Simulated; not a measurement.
Write a Python script for the DFT code, driven from Python that makes a comparison of dispersion corrections of C3H7FSi, SMILES C[C@@H]1[SiH2][C@H]1F. Use (for the species named): B3LYP, def2-SVP basis, multiplicity 1, D3BJ dispersion.

```xyz
12

C     1.3941    0.1122    0.5172
C     0.2736    0.0765   -0.4612
Si   -1.4411    0.6281    0.1050
C    -0.7601   -0.9889   -0.3946
F    -1.1638   -1.5384   -1.6005
H     1.1158   -0.2781    1.5026
H     1.7612    1.1362    0.6452
H     2.2270   -0.4944    0.1460
H     0.5546    0.4554   -1.4346
H    -1.3366    1.0543    1.5235
H    -1.9307    1.6042   -0.9002
H    -0.6941   -1.7671    0.3516
```

Script `run_disp.py`:
```python
# -*- coding: utf-8 -*-
"""Size of D3 and D4 in C3H7FSi."""

import dft as az

BASIS_SET = "def2-SVP"

GEOMETRY = """
C     1.39410    0.11220    0.51720
C     0.27360    0.07650   -0.46120
Si   -1.44110    0.62810    0.10500
C    -0.76010   -0.98890   -0.39460
F    -1.16380   -1.53840   -1.60050
H     1.11580   -0.27810    1.50260
H     1.76120    1.13620    0.64520
H     2.22700   -0.49440    0.14600
H     0.55460    0.45540   -1.43460
H    -1.33660    1.05430    1.52350
H    -1.93070    1.60420   -0.90020
H    -0.69410   -1.76710    0.35160
"""


def main():
    c3h7fsi = az.Crystal.molecule()
    for line in GEOMETRY.strip().splitlines():
        symbol, *xyz = line.split()
        c3h7fsi = c3h7fsi.atom(symbol, [float(v) for v in xyz])

    calculation = c3h7fsi.calculation().basis(gaussian=BASIS_SET)
    for name in ["b3lyp", "pbe0"]:
        for correction in ("d3bj", "d4"):
            r = calculation.functional(name, dispersion=correction).run(threads=1, pin="off").report
            print(f"{name:8s} {correction:5s} total {r['free_energy_ev']:.5f} eV, of which dispersion {1000 * r['dispersion']['energy']['ev']:.2f} meV")


if __name__ == "__main__":
    main()
```

```console
$ python run_disp.py
b3lyp    d3bj  total -13811.82085 eV, of which dispersion -438.08 meV
b3lyp    d4    total -13811.76984 eV, of which dispersion -387.07 meV
pbe0     d3bj  total -13801.28317 eV, of which dispersion -216.70 meV
pbe0     d4    total -13801.26818 eV, of which dispersion -201.71 meV
```

What to keep in mind:
- Total energies depend on the basis set; only differences at equal settings carry meaning.
- The geometry is a force-field or estimated start, not a minimum of this method, and the basis set is short of its limit. D4 holds the three-body term, and d3bj doesn't.
- b3lyp holds the VWN-RPA fit, as in Gaussian; the form of ORCA and Turbomole is b3lyp5.
- Run time: 8.1 s on 1 thread of Intel(R) Xeon(R) 6975P-C (Granite Rapids) (shared host), peak memory 0.27 GiB.
